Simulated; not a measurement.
# ZrTiS4: one candidate of a structure search, part 2 of 3

Where does this trial cell of ZrTiS4 go when cell and atoms are let free?

DFT PBE, scalar-relativistic, plane waves, PAW.

## 4. Coarse relaxation, continued

The end of the coarse run is made exact in the group found at a tolerance of 0.06 Å and reduced to its primitive cell.

File input.yaml:

```yaml
crystal:
  lattice:
    - [6.0145567494, 0.0, 0.0]
    - [0.0, 6.0145567494, 0.0]
    - [0.0, 0.0, 3.2869407792]
  atoms:
    - { symbol: Zr, position: [0.5, 0.5, 0.5], spin: -1.12 }
    - { symbol: Ti, position: [0.0, 0.0, 0.5] }
    - { symbol: S, position: [0.6880174653, 0.0, 0.0] }
    - { symbol: S, position: [0.3119825347, 0.0, 0.0] }
    - { symbol: S, position: [0.0, 0.6880174653, 0.0] }
    - { symbol: S, position: [0.0, 0.3119825347, 0.0] }
basis:
  ecutwfc: 420
kpoints:
  mp_grid: { grid: [4, 4, 6] }
hamiltonian:
  xc: pbe
scf:
  occupations: { method: gaussian, width: 0.1 }
  lower_state_search: "off"
output:
  forces: true
  stress: true
  eigenvalues: true
  populations: true
magnetization:
  spin_polarized: true
relax:
  adjacent_minimum: "off"
  f_tol: 0.04
  max_steps: 70
  cell: { stress_tol: 0.4 }
```

On the command line:

```bash
$ dft run input.yaml --threads 1 --pin off --max-ram 2560MiB --backend cpu --events-out ev --progress --plain --runs-dir out
```

Output:

```text
Warning: RAYON_NUM_THREADS=1 ignored (pool sized by the plan → 1); use --threads N
Engine: dft, x86_64-unknown-linux-gnu
Pseudopotentials: kind: paw
Pseudopotential: Zr, paw, valence charge 12, recommended cutoff 420 eV (normal), Zr.paw
Pseudopotential: Ti, paw, valence charge 12, recommended cutoff 420 eV (normal), Ti.paw
Pseudopotential: S, paw, valence charge 6, recommended cutoff 420 eV (normal), S.paw
Functional definition: PBE
  parameter kappa = 0.804
  parameter beta = 0.06672455060314922
  exchange = pbe_x(kappa = kappa, mu = beta*pi^2/3)
  correlation = pbe_c(beta = beta)
Crystal: 6 atoms, lattice volume = 118.905 Å³
Basis set: ecut = 420 eV, 2327 PW (Γ), exchange–correlation on 90×90×48 points (8 copies of the dense FFT grid, shifted against one another)
Bands: 31, of which v1, the nominal top of the filled ones, is band 24 counted from 1 (23 counted from 0)
Symmetry: 16 space group operations
Space group: P4/mmm (ITA 123), of the structure as read, at distance tolerance 4.9e-5 Å
Magnetic group: BNS 123.339 (UNI 999), of the structure as read, at distance tolerance 4.9e-5 Å
k-points: 24 of 96
Non-local potential: Zr, projectors of the file, l = 0: 3, l = 1: 2, l = 2: 2, l = 3: 2
Non-local potential: Ti, projectors of the file, l = 0: 3, l = 1: 2, l = 2: 3, l = 3: 1
Non-local potential: S, projectors of the file, l = 0: 2, l = 1: 2, l = 2: 2
PAW form: soft (Blöchl's): semilocal exchange-correlation on the pseudo side does not see the compensation charge
PAW one-centre angular grid: Zr, 590 points (default); XC on 64 Gauss nodes
PAW one-centre angular grid: Ti, 590 points (default); XC on 64 Gauss nodes
PAW one-centre angular grid: S, 110 points (default); XC on 64 Gauss nodes
Initial density: superposition of atomic densities (chi_scale 0.1, normalization cell, long waves kept (reshape's long-wave potential 0.06 eV rms))
Starting moments: Σ|m| = 1.12 μB on 1 of 6 sites
Initial wavefunctions: pseudopotential atomic-orbital guess
Functional: x = pbe(κ = 0.804, μ = 0.2195149727645171), c = pbe(β = 0.06672455060314922)
SCF iter   1: F=—  HF=-10295.087637 eV  |F-HF|=—  |Δ(HF+E_count)|=         —  Δρ=5.12e-2 (↑5.12e-2 ↓5.07e-2)  dr2=3.21e1  dr2_m=8.63e-2  M=-1.407 μB ∫|m|=1.496 μB  β_m=1.00  ethr=3.10e-3  ⟨swp⟩=5.4  Hψ=6197  notcnv=0
preconditioner: auto → Kerker (q_TF=auto, 2.345 Å⁻¹)  [metal: Δε(μ)=0.007 eV  Ē_g=6.144 eV  σ=0.100 eV  W_gap=0.04  n_scr=30 (ndim 8)  ℏωp=19.3 eV  f_vac=0.000  D(μ)=6.03/eV (n_scr^D=66)]
spin=Collinear: Kerker preconditioning applied to the charge; magnetization (m = ρ↑ − ρ↓) channel mixes plain (no charge-response kernel on spin).
SCF iter   2: F=—  HF=-10291.842514 eV  |F-HF|=—  |Δ(HF+E_count)|=    3.25e0  Δρ=1.86e-2 (↑1.86e-2 ↓1.65e-2)  dr2=2.45e0  dr2_m=3.85e-2  M=-0.875 μB ∫|m|=1.086 μB  β_m=0.30  ethr=3.10e-3  ⟨swp⟩=3.0  Hψ=3448  notcnv=0  defer=47
SCF iter   3: F=—  HF=-10291.560642 eV  |F-HF|=—  |Δ(HF+E_count)|=   2.82e-1  Δρ=1.35e-2 (↑1.16e-2 ↓1.35e-2)  dr2=1.22e0  dr2_m=5.98e-2  M=-0.535 μB ∫|m|=0.884 μB  β_m=0.30  ethr=3.10e-3  ⟨swp⟩=2.2  Hψ=2121  notcnv=0  defer=47
SCF iter   4: F=—  HF=-10291.464055 eV  |F-HF|=—  |Δ(HF+E_count)|=   9.66e-2  Δρ=1.00e-2 (↑8.92e-3 ↓1.00e-2)  dr2=5.82e-1  dr2_m=3.19e-2  M=-0.513 μB ∫|m|=0.854 μB  β_m=0.30  ethr=2.54e-3  ⟨swp⟩=1.2  Hψ=1489  notcnv=0  defer=44
SCF iter   5: F=—  HF=-10291.338338 eV  |F-HF|=—  |Δ(HF+E_count)|=   1.26e-1  Δρ=4.69e-3 (↑4.69e-3 ↓3.70e-3)  dr2=9.76e-2  dr2_m=7.69e-3  M=-0.611 μB ∫|m|=0.952 μB  β_m=1.00  ethr=1.21e-3  ⟨swp⟩=2.6  Hψ=2499  notcnv=0  defer=47
SCF iter   6: F=—  HF=-10291.341832 eV  |F-HF|=—  |Δ(HF+E_count)|=   3.49e-3  Δρ=2.91e-3 (↑2.16e-3 ↓2.91e-3)  dr2=3.12e-2  dr2_m=2.74e-3  M=-0.484 μB ∫|m|=0.832 μB  β_m=0.30  ethr=2.03e-4  ⟨swp⟩=1.6  Hψ=1728  notcnv=0  defer=45
SCF iter   7: F=—  HF=-10291.341900 eV  |F-HF|=—  |Δ(HF+E_count)|=   6.84e-5  Δρ=1.22e-3 (↑1.09e-3 ↓1.22e-3)  dr2=1.13e-3  dr2_m=1.06e-3  M=-0.490 μB ∫|m|=0.831 μB  β_m=1.00  ethr=6.50e-5  ⟨swp⟩=1.9  Hψ=1844  notcnv=0  defer=44
SCF iter   8: F=—  HF=-10291.344217 eV  |F-HF|=—  |Δ(HF+E_count)|=   2.32e-3  Δρ=1.17e-3 (↑5.72e-4 ↓1.17e-3)  dr2=2.86e-3  dr2_m=5.39e-4  M=-0.446 μB ∫|m|=0.763 μB  β_m=0.30  ethr=2.36e-6  ⟨swp⟩=2.1  Hψ=2341  notcnv=0  defer=44
SCF iter   9: F=—  HF=-10291.345293 eV  |F-HF|=—  |Δ(HF+E_count)|=   1.08e-3  Δρ=8.18e-4 (↑8.18e-4 ↓3.25e-4)  dr2=4.35e-3  dr2_m=1.49e-4  M=-0.456 μB ∫|m|=0.767 μB  β_m=1.00  ethr=2.36e-6  ⟨swp⟩=2.0  Hψ=2555  notcnv=0  defer=44
SCF iter  10: F=—  HF=-10291.345652 eV  |F-HF|=—  |Δ(HF+E_count)|=   3.59e-4  Δρ=5.70e-4 (↑4.23e-4 ↓5.70e-4)  dr2=1.29e-4  dr2_m=2.52e-4  M=-0.427 μB ∫|m|=0.718 μB  β_m=0.30  ethr=2.36e-6  ⟨swp⟩=2.1  Hψ=2015  notcnv=0  defer=43
SCF iter  11: F=—  HF=-10291.346006 eV  |F-HF|=—  |Δ(HF+E_count)|=   3.53e-4  Δρ=6.51e-4 (↑3.60e-4 ↓6.51e-4)  dr2=3.71e-4  dr2_m=2.62e-4  M=-0.418 μB ∫|m|=0.703 μB  β_m=0.30  ethr=2.69e-7  ⟨swp⟩=1.7  Hψ=1574  notcnv=0  defer=43
Mixer restart at iter 11: flushing history
spin-set hold released at iteration 11 (site moments contracting): the magnetisation degrees of freedom join the quasi-Newton model from the next iteration; the mixer history was flushed
SCF iter  12: F=—  HF=-10291.346246 eV  |F-HF|=—  |Δ(HF+E_count)|=   2.40e-4  Δρ=5.36e-4 (↑3.78e-4 ↓5.36e-4)  dr2=1.12e-4  dr2_m=2.11e-4  M=-0.413 μB ∫|m|=0.691 μB  β_m=0.65  ethr=2.69e-7  ⟨swp⟩=2.0  Hψ=1730  notcnv=0  defer=43
SCF iter  13: F=—  HF=-10291.346936 eV  |F-HF|=—  |Δ(HF+E_count)|=   6.90e-4  Δρ=6.01e-4 (↑2.12e-4 ↓6.01e-4)  dr2=7.25e-4  dr2_m=1.60e-4  M=-0.390 μB ∫|m|=0.645 μB  β_m=0.82  ethr=2.32e-7  ⟨swp⟩=2.0  Hψ=2587  notcnv=0  defer=43
SCF iter  14: F=—  HF=-10291.347398 eV  |F-HF|=—  |Δ(HF+E_count)|=   4.62e-4  Δρ=3.13e-4 (↑2.54e-4 ↓3.13e-4)  dr2=2.00e-4  dr2_m=5.66e-5  M=-0.368 μB ∫|m|=0.597 μB  β_m=0.91  ethr=2.32e-7  ⟨swp⟩=2.2  Hψ=2596  notcnv=0  defer=43
SCF iter  15: F=—  HF=-10291.347671 eV  |F-HF|=—  |Δ(HF+E_count)|=   2.73e-4  Δρ=2.70e-4 (↑1.97e-4 ↓2.70e-4)  dr2=3.70e-4  dr2_m=1.29e-5  M=-0.349 μB ∫|m|=0.556 μB  β_m=0.82  ethr=2.32e-7  ⟨swp⟩=2.1  Hψ=2621  notcnv=0  defer=43
SCF iter  16: F=—  HF=-10291.347729 eV  |F-HF|=—  |Δ(HF+E_count)|=   5.80e-5  Δρ=1.38e-4 (↑8.60e-5 ↓1.38e-4)  dr2=7.52e-5  dr2_m=5.36e-6  M=-0.337 μB ∫|m|=0.530 μB  β_m=0.91  ethr=2.32e-7  ⟨swp⟩=2.0  Hψ=2454  notcnv=0  defer=43
SCF iter  17: F=—  HF=-10291.347766 eV  |F-HF|=—  |Δ(HF+E_count)|=   3.76e-5  Δρ=3.04e-5 (↑2.73e-5 ↓3.04e-5)  dr2=4.32e-6  dr2_m=3.83e-7  M=-0.324 μB ∫|m|=0.504 μB  β_m=0.92  ethr=1.57e-7  ⟨swp⟩=2.1  Hψ=2619  notcnv=0  defer=43
SCF iter  18: F=—  HF=-10291.347770 eV  |F-HF|=—  |Δ(HF+E_count)|=   3.25e-6  Δρ=8.32e-6 (↑8.21e-6 ↓8.32e-6)  dr2=2.72e-7  dr2_m=5.04e-8  M=-0.320 μB ∫|m|=0.497 μB  β_m=0.96  ethr=9.00e-9  ⟨swp⟩=2.0  Hψ=2581  notcnv=0  defer=43
iter 19 did not close the SCF: its close was put off for a magnetic moment that had not settled (scf_convergence_deferred on its scf_iter line)
SCF iter  19: F=-10291.347770 eV  HF=-10291.347770 eV  |F-HF|=1.82e-8  |Δ(HF+E_count)|=   4.10e-7  Δρ=2.33e-6 (↑7.98e-7 ↓2.33e-6)  dr2=2.43e-8  dr2_m=1.61e-9  M=-0.319 μB ∫|m|=0.494 μB  β_m=0.98  ethr=2.08e-10  ⟨swp⟩=9.0  Hψ=7088  notcnv=0
iter 20 did not close the SCF: its close was put off for a magnetic moment that had not settled (scf_convergence_deferred on its scf_iter line)
SCF iter  20: F=-10291.347770 eV  HF=-10291.347770 eV  |F-HF|=2.66e-10  |Δ(HF+E_count)|=   6.79e-9  Δρ=5.85e-7 (↑2.72e-7 ↓5.85e-7)  dr2=2.97e-10  dr2_m=1.70e-10  M=-0.319 μB ∫|m|=0.494 μB  β_m=0.99  ethr=5.06e-11  ⟨swp⟩=1.1  Hψ=4244  notcnv=0
SCF iter  21: F=-10291.347770 eV  HF=-10291.347770 eV  |F-HF|=3.46e-11  |Δ(HF+E_count)|=   1.06e-9  Δρ=2.22e-7 (↑1.48e-7 ↓2.22e-7)  dr2=1.09e-10  dr2_m=1.88e-11  M=-0.319 μB ∫|m|=0.494 μB  ethr=1.00e-12  ⟨swp⟩=1.0  Hψ=4264  notcnv=0
SCF 1 converged in 21 iterations: F = -10291.347770 eV  dr2 = 1.09e-10
relax step   1: F+E_penalty+E_count = -10291.34777004 eV  Δ(F+E_penalty+E_count) = +0.000e0 eV  max|allowed force component| = 5.096e-2 eV/Å  Δτ_max = 0.0000 Å  P = -0.847 GPa  Ω = 118.905 Å³  (21 SCF iters, dr2 threshold 1.00e-7 eV, accepted)
[... 24 lines left out ...]
relax step   2: F+E_penalty+E_count = -10291.36001186 eV  Δ(F+E_penalty+E_count) = -1.224e-2 eV  max|allowed force component| = 6.106e-2 eV/Å  Δτ_max = 0.0042 Å  P = +0.359 GPa  Ω = 117.256 Å³  energy of the carried Pulay correction = +1.194e-4 eV  (12 SCF iters, dr2 threshold 6.00e-7 eV, accepted)
[... 18 lines left out ...]
relax step   3: F+E_penalty+E_count = -10291.36216766 eV  Δ(F+E_penalty+E_count) = -2.156e-3 eV  max|allowed force component| = 5.371e-2 eV/Å  Δτ_max = 0.0021 Å  P = +0.008 GPa  Ω = 117.738 Å³  energy of the carried Pulay correction = +8.437e-5 eV  (11 SCF iters, dr2 threshold 6.00e-7 eV, accepted)
[... 19 lines left out ...]
relax step   4: F+E_penalty+E_count = -10291.36287930 eV  Δ(F+E_penalty+E_count) = -7.116e-4 eV  max|allowed force component| = 1.509e-2 eV/Å  Δτ_max = 0.0045 Å  P = +0.052 GPa  Ω = 117.874 Å³  energy of the carried Pulay correction = +7.446e-5 eV  (10 SCF iters, dr2 threshold 1.80e-7 eV, accepted)
[... 10 lines left out ...]
relax step   5: F+E_penalty+E_count = -10291.36283582 eV  Δ(F+E_penalty+E_count) = +4.348e-5 eV  max|allowed force component| = 1.507e-2 eV/Å  Δτ_max = 0.0000 Å  P = +0.052 GPa  Ω = 117.874 Å³  stress off target by 1.08e-1 GPa  SCF on the basis re-selected at this cell (its energy is not comparable with the rows above)  (4 SCF iters)
basis re-selected at this cell: Δ(F+E_penalty+E_count) = +4.348e-5 eV, ΔP = -0.000 GPa vs the last step (what re-selecting the basis moved, of the pressure what is left beyond the Pulay correction that the steps carried, after the strain that the cell walked since its last selection, with what the two solves' SCF thresholds leave and, on support functions, any second-order correction that the steps lacked; it is no measure of the basis error at this ecutwfc). This SCF's stress stands 1.08e-1 GPa from its target on what of the cell is left free (relax.cell.stress_tol is 4.00e-1 GPa) and its largest allowed force component is 1.51e-2 eV/Å (relax.f_tol is 4.00e-2 eV/Å): within both
SCF converged after 4 iterations
Magnetization: -0.2705 μB (23.8647 up, 24.1353 down)
Absolute magnetization: 0.3926 μB (∫|ρ↑−ρ↓|, with the PAW one-centre terms)
Spin contamination: 0.0242 ħ² per cell (⟨S²⟩ above its minimum at these occupations)
Per-site moments (μB) at R_I (Å): [(-0.23553874522220042, 1.334681508642238), (0.027461551011077185, 1.023319103068071), (0.0032961204847920694, 0.9381906639751683), (0.0032961204847920945, 0.9381906639751683), (0.003296120484791937, 0.9381906639751683), (0.0032961204847919597, 0.9381906639751683)]
Free energy (F): -10291.362836 eV
Harris-Foulkes:  -10291.362836 eV  (|F-HF|=4.91e-10)
Internal energy: -10291.345230 eV  (E = F + TS)
E sigma→0 (E₀):  -10291.354033 eV
Entropy (-TS):   -0.017606 eV (-2.934 meV/atom)
Fermi energy:    9.892238 eV
--- Per-component energies (eV) ---
  E_band       = -309.357447
  E_kinetic    = 1028.962927
  E_local      = -2441.612652  (includes V_loc(G=0)·N_el)
  E_nonlocal   = 205.473432
  E_hartree    = 914.692191
  E_xc         = -645.944059
  E_vxc        = -660.684775  (∫ρ·V_xc dr)
  E_paw        = -6402.586413  (= ΣΔE_a)
  E_vpaw       = -270.879892  (= ΣTr[D̂ρ^β])
  E_aug_tail   = 0.000152  (compensation charges beyond the density's cutoff)
  E_ewald      = -2950.330808
  E_smearing   = -0.017606  (= −TS)
  E_closure    = 0.000000  (closes the sum)
  Σ components = -10291.362836   (vs F -10291.362836, Δ=0.00e0)
--- Forces (eV/Å), atoms counted from 1 ---
  atom   1  Zr    -0.00000000     0.00000000     0.00000000
  atom   2  Ti     0.00000000     0.00000000     0.00000000
  atom   3  S      0.01506725     0.00000000     0.00000000
  atom   4  S     -0.01506725    -0.00000000     0.00000000
  atom   5  S     -0.00000000     0.01506725     0.00000000
  atom   6  S      0.00000000    -0.01506725     0.00000000
  max |Σ_I F_I| component: 2.78e-17 eV/Å
--- Stress (GPa, compression-positive) ---
        0.108434       0.000000       0.000000
        0.000000       0.108434       0.000000
        0.000000       0.000000      -0.062339
  P = ⅓ Tr σ = 0.0515 GPa (0.515 kbar)
--- Band table (eV; the first three rows and the last of 48) ---
  k-point 0 ↑: bands = ["-47.5757", "-40.6996", "-23.8822", "-23.8822", "-23.8068", "-18.7758", "-18.7758", "-18.1070", "-6.2705", "-4.4354", "-2.8092", "-2.8092", "1.3781", "4.3029", "5.5168", "5.5168", "6.0085", "7.2546", "7.5853", "7.5853", "7.6456", "8.6005", "8.8151", "10.2319", "10.2319", "10.2385", "10.4233", "10.5156", "10.9450", "11.6962", "11.7584"]
[... 3 lines left out ...]
--- Relaxed structure (4 steps of the walk, 4 accepted, 1 SCFs on fresh bases) ---
  F+E_penalty+E_count = -10291.36283582 eV   max|allowed force component| = 1.507e-2 eV/Å   (the final SCF, on the basis selected at the relaxed cell)
  cell:  # Å, volume = 117.8743 Å³
    - [6.0357707348120195, -8.83369368832025e-35, 0.0]
    - [-8.83369368832025e-35, 6.0357707348120195, 0.0]
    - [0.0, 0.0, 3.235591536102395]
  atoms:
    - { symbol: Zr, position: [0.5, 0.5, 0.5] }
    - { symbol: Ti, position: [2.4035069530128676e-20, -1.2017534765064356e-20, 0.5] }
    - { symbol: S, position: [0.6884102055532769, -1.2017534765064353e-20, 0.0] }
    - { symbol: S, position: [0.31158979444672313, -1.2017534765064359e-20, 0.0] }
    - { symbol: S, position: [2.40350695301287e-20, 0.6884102055532769, 0.0] }
    - { symbol: S, position: [2.403506953012869e-20, 0.31158979444672313, 0.0] }
--- Löwdin populations: 6 sites ---
  site symbol       q [e]    m [muB]
     0     Zr     11.3370    -0.3287
     1     Ti     11.4831     0.0395
     2      S      6.1724     0.0055
     3      S      6.1724     0.0055
     4      S      6.1724     0.0055
     5      S      6.1724     0.0055
  spilling = 0.010217 (of n_electrons = 48.000000)
```

Wall time 3.1 min (1 thread of Intel Xeon at 2.50GHz (Skylake/Cascade Lake), shared host); peak memory 0.53 GiB.

Relaxation path:

```
step  energy from step 1 (eV/cell)  largest force component (eV/Å)  pressure (GPa)  volume (Å³)
   1                        0.0000                          0.0510           -0.85       118.90
   2                       -0.0122                          0.0611            0.36       117.26
   3                       -0.0144                          0.0537            0.01       117.74
   4                       -0.0151                          0.0151            0.05       117.87
   5                       -0.0151                          0.0151            0.05       117.87
```

Step 1 is the start. Step 5 repeats the geometry before it on a plane-wave basis chosen anew for that cell, so its energy need not be comparable with the rows above.

|  | before | after | change |
| --- | --- | --- | --- |
| a (Å) | 6.015 | 6.036 | +0.4 % |
| b (Å) | 6.015 | 6.036 | +0.4 % |
| c (Å) | 3.287 | 3.236 | -1.6 % |
| volume (Å³/atom) | 19.82 | 19.65 | -0.9 % |
| shortest distance (Å) | 2.262 | 2.274 | +0.6 % |
| space group (0.01 Å) | P4/mmm | P4/mmm | same |

The run keeps the 16 symmetry operations of the start, so it could not have lowered the symmetry.

Per atom:

```
atom  moment in the atom's sphere (μB)  Löwdin electrons
 Zr1                             -0.24             11.34
 Ti2                              0.03             11.48
  S3                              0.00              6.17
  S4                              0.00              6.17
  S5                              0.00              6.17
  S6                              0.00              6.17
```

The Löwdin counts miss 0.49 of the 48 electrons, which the atomic orbitals do not span, so they are no charges.

[end of part 2 of 3]
